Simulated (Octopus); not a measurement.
# BNH2Cl2 (SMILES NB(Cl)Cl): a chain of runs, part 3 of 4

Octopus 16.4.

## Step 4: Energy and gradient at PZ81 LDA (scalar, in the pseudopotentials, pseudodojo_pbesol potentials, box margin 7.00001 angstrom, extra states 0, grid spacing 0.170025 angstrom, mix field default) (run 5)

Started as:

```
$ OMP_NUM_THREADS=1 octopus > gs.log
```

The program printed:

```text
Version                : 16.4
************************** Calculation Mode **************************
Input: [CalculationMode = gs]
Input: [SpinComponents = unpolarized]
******************************* Space ********************************
Octopus will run in 3 dimension(s).
Octopus will treat the system as periodic in 0 dimension(s).
Input: [AllElectronType = no]
Input: [PseudopotentialSet = pseudodojo_pbesol]
Reading Coordinates from Coordinates block
****************************** Species *******************************
  Species 'N'
    type             : pseudopotential
    file format      : UPF2
    valence charge   : 5.0
    atomic number    :   7
    form on file     : kleinman-bylander
    lmax             : 1
    llocal           : -1
    projectors per l : 2
    total projectors : 4
    application form : kleinman-bylander
    orbitals         :  4
    bound orbitals   :  4
  Species 'B'
    type             : pseudopotential
    file format      : UPF2
    valence charge   : 3.0
    atomic number    :   5
    form on file     : kleinman-bylander
    lmax             : 1
    llocal           : -1
    projectors per l : 2
    total projectors : 4
    application form : kleinman-bylander
    orbitals         :  4
    bound orbitals   :  4
  Species 'Cl'
    type             : pseudopotential
    file format      : UPF2
    valence charge   : 7.0
    atomic number    :  17
    form on file     : kleinman-bylander
    lmax             : 2
    llocal           : -1
    projectors per l : 2
    total projectors : 6
    application form : kleinman-bylander
    orbitals         :  4
    bound orbitals   :  4
  Species 'H'
    type             : pseudopotential
    file format      : UPF2
    valence charge   : 1.0
    atomic number    :   1
    form on file     : kleinman-bylander
    lmax             : 1
    llocal           : -1
    projectors per l : 2
    total projectors : 4
    application form : kleinman-bylander
    orbitals         :  1
    bound orbitals   :  1
***************************** Symmetries *****************************
Symmetry elements : (sigma)
Symmetry group    : Cs
Input: [CurvMethod = curv_affine]
Input: [DerivativesStencil = stencil_star]
Input: [SmearingFunction = semiconducting]
Input: [SymmetrizeDensity = no]
******************************* States *******************************
Total electronic charge  =       24.000
Number of states         =       12
States block-size        =        4
************************** Parallelization ***************************
Info: Octopus will run in *serial*
******************************** Grid ********************************
Simulation Box:
  Type = minimum
  Radius  [A] =   7.000
Main mesh:
  Spacing [A] = ( 0.170, 0.170, 0.170)    volume/point [A^3] =      0.00492
  # inner mesh =     473707
  # total mesh =     583129
  Grid Cutoff [eV] =  1300.765254    Grid Cutoff [Ry] =    95.604491
Input: [StatesPack = yes]
** Warning:
**   The XCFunctional that you selected does not match the one used
**   to generate the pseudopotentials.
Input: [StatesOrthogonalization = cholesky_serial]
**************************** Theory Level ****************************
Input: [TheoryLevel = kohn_sham]
Exchange-correlation:
  Exchange
    Slater exchange (LDA)
  Correlation
    Perdew & Zunger (Modified) (LDA)
****************************** Hartree *******************************
Input: [DressedOrbitals = no]
The chosen Poisson solver is 'interpolating scaling functions'
Input: [FilterPotentials = filter_TS]
Info: Pseudopotential for N
  Radii for localized parts:
    local part     =  1.2 A
    non-local part =  1.1 A
    orbitals       =  4.2 A
Info: Pseudopotential for B
  Radii for localized parts:
    local part     =  1.1 A
    non-local part =  1.0 A
    orbitals       =  5.7 A
Info: Pseudopotential for Cl
  Radii for localized parts:
    local part     =  1.2 A
    non-local part =  1.3 A
    orbitals       =  4.2 A
Info: Pseudopotential for H
  Radii for localized parts:
    local part     =  1.0 A
    non-local part =  0.8 A
    orbitals       =  4.6 A
Input: [RelativisticCorrection = non_relativistic]
Input: [DFTULevel = dft_u_none]
Input: [MagneticConstrain = 0]
****************** Approximate memory requirements *******************
Mesh
  global  :       4.4 MiB
  local   :      17.8 MiB
  total   :      22.2 MiB
States
  real    :      53.4 MiB (par_kpoints + par_states + par_domains)
  complex :     106.8 MiB (par_kpoints + par_states + par_domains)
Info: Generating external potential
      done.
Input: [InteractionTiming = timing_exact]
Info: Octopus initialization completed.
Info: Starting calculation mode.
Info: Allocating ground state wave-functions
      Block       1 contains       4 states:       1 -       4
      Block       2 contains       4 states:       5 -       8
      Block       3 contains       4 states:       9 -      12
Info: Ground-state allocation done.
**************************** Eigensolver *****************************
Input: [Eigensolver = cg]
Input: [Preconditioner = pre_filter]
Input: [PreconditionerFilterFactor = 0.5000]
Input: [SubspaceDiagonalization = standard]
Input: [MixField = potential] (what to mix during SCF cycles)
Input: [MixingScheme = broyden]
Info: Mixing uses    4 steps and restarts after   20 steps.
Input: [LCAOStart = lcao_states]
Input: [LCAOScaleFactor = 1.000]
Input: [LCAOMaximumOrbitalRadius = 10.58 A]
Info: Double-precision storage for     6 extra orbitals will be allocated.
Info: Unnormalized total charge =     23.999055
Info: Renormalized total charge =     24.000000
Info: Setting up Hamiltonian.
Info: Performing initial LCAO calculation with     18 orbitals.
Info: Getting Hamiltonian matrix elements.
Eigenvalues [eV]
 #st  Spin   Eigenvalue      Occupation
   1   --   -26.277613       2.000000
   2   --   -22.706922       2.000000
   3   --   -22.041677       2.000000
   4   --   -16.837867       2.000000
   5   --   -16.357498       2.000000
   6   --   -12.647290       2.000000
   7   --   -12.098837       2.000000
   8   --   -11.281248       2.000000
   9   --    -9.784947       2.000000
  10   --    -9.573703       2.000000
  11   --    -9.132894       2.000000
  12   --    -8.808703       2.000000
Info: Ground-state restart information will be written to 'restart/gs'.
Info: SCF using real wavefunctions.
Info: Starting SCF iteration.
*********************** SCF CYCLE ITER #    1 ************************
 etot  = -1.38953548E+03 abs_ev   =  9.27E+00 rel_ev   =  2.54E-02
 ediff =        5.11E+01 abs_dens =  3.11E+00 rel_dens =  1.30E-01
Converged eigenvectors: 0
#  State  Eigenvalue [eV]  Occupation    Error
      1      -27.078119    2.000000   ( 7.0E-02)
      2      -22.944418    2.000000   ( 4.5E-02)
      3      -22.220172    2.000000   ( 2.8E-02)
      4      -17.618985    2.000000   ( 8.5E-02)
      5      -17.302559    2.000000   ( 1.1E-01)
      6      -13.129350    2.000000   ( 5.6E-02)
      7      -12.454612    2.000000   ( 5.2E-02)
      8      -11.700247    2.000000   ( 5.6E-02)
      9       -9.901817    2.000000   ( 2.6E-02)
     10       -9.729821    2.000000   ( 3.1E-02)
     11       -9.217023    2.000000   ( 2.1E-02)
     12       -8.885110    2.000000   ( 2.2E-02)
                                                                     ^
*********************** SCF CYCLE ITER #    2 ************************
 etot  = -1.33843059E+03 abs_ev   =  3.11E+01 rel_ev   =  9.34E-02
 ediff =        1.88E+00 abs_dens =  8.67E-01 rel_dens =  3.61E-02
Converged eigenvectors: 0
#  State  Eigenvalue [eV]  Occupation    Error
      1      -24.119694    2.000000   ( 2.4E-02)
      2      -22.207034    2.000000   ( 9.6E-03)
      3      -21.630950    2.000000   ( 5.6E-03)
      4      -15.034044    2.000000   ( 2.0E-02)
      5      -14.791377    2.000000   ( 2.2E-02)
      6      -12.458023    2.000000   ( 1.1E-02)
      7      -11.058405    2.000000   ( 9.1E-03)
      8      -10.549107    2.000000   ( 5.2E-02)
      9       -9.138182    2.000000   ( 5.9E-03)
     10       -8.781874    2.000000   ( 3.1E-03)
     11       -8.455504    2.000000   ( 1.0E-02)
     12       -8.401217    2.000000   ( 4.0E-03)
                                                                     ^
[eigenvalue tables of the cycles between left out]
*********************** SCF CYCLE ITER #    3 ************************
 etot  = -1.28545316E+03 abs_ev   =  2.50E+01 rel_ev   =  8.11E-02
 ediff =        1.95E+00 abs_dens =  7.29E-01 rel_dens =  3.04E-02
*********************** SCF CYCLE ITER #    4 ************************
 etot  = -1.29117025E+03 abs_ev   =  2.35E+00 rel_ev   =  7.57E-03
 ediff =        2.10E-01 abs_dens =  1.55E-01 rel_dens =  6.48E-03
*********************** SCF CYCLE ITER #    5 ************************
 etot  = -1.28864195E+03 abs_ev   =  2.67E+00 rel_ev   =  8.67E-03
 ediff =        9.29E-02 abs_dens =  1.12E-01 rel_dens =  4.65E-03
*********************** SCF CYCLE ITER #    6 ************************
 etot  = -1.28534506E+03 abs_ev   =  1.24E+00 rel_ev   =  4.04E-03
 ediff =        1.21E-01 abs_dens =  6.38E-02 rel_dens =  2.66E-03
*********************** SCF CYCLE ITER #    7 ************************
 etot  = -1.28602345E+03 abs_ev   =  4.39E-01 rel_ev   =  1.43E-03
 ediff =        2.49E-02 abs_dens =  2.06E-02 rel_dens =  8.58E-04
*********************** SCF CYCLE ITER #    8 ************************
 etot  = -1.28596630E+03 abs_ev   =  1.77E-01 rel_ev   =  5.77E-04
 ediff =        2.10E-03 abs_dens =  1.13E-02 rel_dens =  4.70E-04
*********************** SCF CYCLE ITER #    9 ************************
 etot  = -1.28632555E+03 abs_ev   =  1.60E-01 rel_ev   =  5.20E-04
 ediff =        1.32E-02 abs_dens =  8.64E-03 rel_dens =  3.60E-04
*********************** SCF CYCLE ITER #   10 ************************
 etot  = -1.28635136E+03 abs_ev   =  4.59E-02 rel_ev   =  1.49E-04
 ediff =        9.49E-04 abs_dens =  3.23E-03 rel_dens =  1.34E-04
*********************** SCF CYCLE ITER #   11 ************************
 etot  = -1.28630677E+03 abs_ev   =  2.47E-02 rel_ev   =  8.05E-05
 ediff =        1.64E-03 abs_dens =  6.31E-04 rel_dens =  2.63E-05
*********************** SCF CYCLE ITER #   12 ************************
 etot  = -1.28629734E+03 abs_ev   =  9.49E-03 rel_ev   =  3.09E-05
 ediff =        3.47E-04 abs_dens =  6.33E-04 rel_dens =  2.64E-05
*********************** SCF CYCLE ITER #   13 ************************
 etot  = -1.28630087E+03 abs_ev   =  3.60E-04 rel_ev   =  1.17E-06
 ediff =        1.30E-04 abs_dens =  1.76E-04 rel_dens =  7.33E-06
*********************** SCF CYCLE ITER #   14 ************************
 etot  = -1.28629995E+03 abs_ev   =  7.83E-04 rel_ev   =  2.55E-06
 ediff =        3.36E-05 abs_dens =  8.38E-05 rel_dens =  3.49E-06
*********************** SCF CYCLE ITER #   15 ************************
 etot  = -1.28630074E+03 abs_ev   =  4.71E-04 rel_ev   =  1.53E-06
 ediff =        2.89E-05 abs_dens =  2.29E-05 rel_dens =  9.53E-07
*********************** SCF CYCLE ITER #   16 ************************
 etot  = -1.28630183E+03 abs_ev   =  7.29E-04 rel_ev   =  2.37E-06
 ediff =        4.03E-05 abs_dens =  3.62E-05 rel_dens =  1.51E-06
*********************** SCF CYCLE ITER #   17 ************************
 etot  = -1.28630150E+03 abs_ev   =  1.36E-04 rel_ev   =  4.42E-07
 ediff =        1.23E-05 abs_dens =  7.69E-06 rel_dens =  3.21E-07
Converged eigenvectors: 0
#  State  Eigenvalue [eV]  Occupation    Error
      1      -22.627231    2.000000   ( 1.4E-06)
      2      -21.127814    2.000000   ( 1.1E-06)
      3      -20.646169    2.000000   ( 1.9E-06)
      4      -13.564049    2.000000   ( 9.2E-07)
      5      -13.471477    2.000000   ( 3.3E-06)
      6      -11.384919    2.000000   ( 3.4E-06)
      7      -10.075419    2.000000   ( 2.5E-06)
      8       -9.565709    2.000000   ( 4.4E-07)
      9       -8.230879    2.000000   ( 1.7E-06)
     10       -7.960181    2.000000   ( 9.3E-07)
     11       -7.544808    2.000000   ( 5.2E-07)
     12       -7.366277    2.000000   ( 1.0E-06)
                                                                     ^
*********************** SCF CYCLE ITER #   18 ************************
 etot  = -1.28630141E+03 abs_ev   =  5.91E-05 rel_ev   =  1.92E-07
 ediff =        3.18E-06 abs_dens =  1.21E-05 rel_dens =  5.04E-07
Converged eigenvectors: 0
#  State  Eigenvalue [eV]  Occupation    Error
      1      -22.627218    2.000000   ( 7.6E-07)
      2      -21.127822    2.000000   ( 9.4E-07)
      3      -20.646183    2.000000   ( 1.7E-06)
      4      -13.564040    2.000000   ( 6.9E-07)
      5      -13.471463    2.000000   ( 2.5E-06)
      6      -11.384923    2.000000   ( 2.5E-06)
      7      -10.075427    2.000000   ( 2.2E-06)
      8       -9.565711    2.000000   ( 5.5E-07)
      9       -8.230891    2.000000   ( 1.5E-06)
     10       -7.960195    2.000000   ( 8.5E-07)
     11       -7.544822    2.000000   ( 5.0E-07)
     12       -7.366267    2.000000   ( 9.8E-07)
                                                                     ^
Info: SCF converged in   18 iterations
** Warning:
**   Some of the states are not fully converged!
Info: Number of matrix-vector products:       3318
Octopus emitted 2 warnings.
```

It took 95 s on 1 thread of Arm Neoverse V1, shared host; peak memory 0.4 GiB.

Runs 6 to 9 aren't shown in full; the table further down has their settings and results.

(Continued in part 4 of 4.)
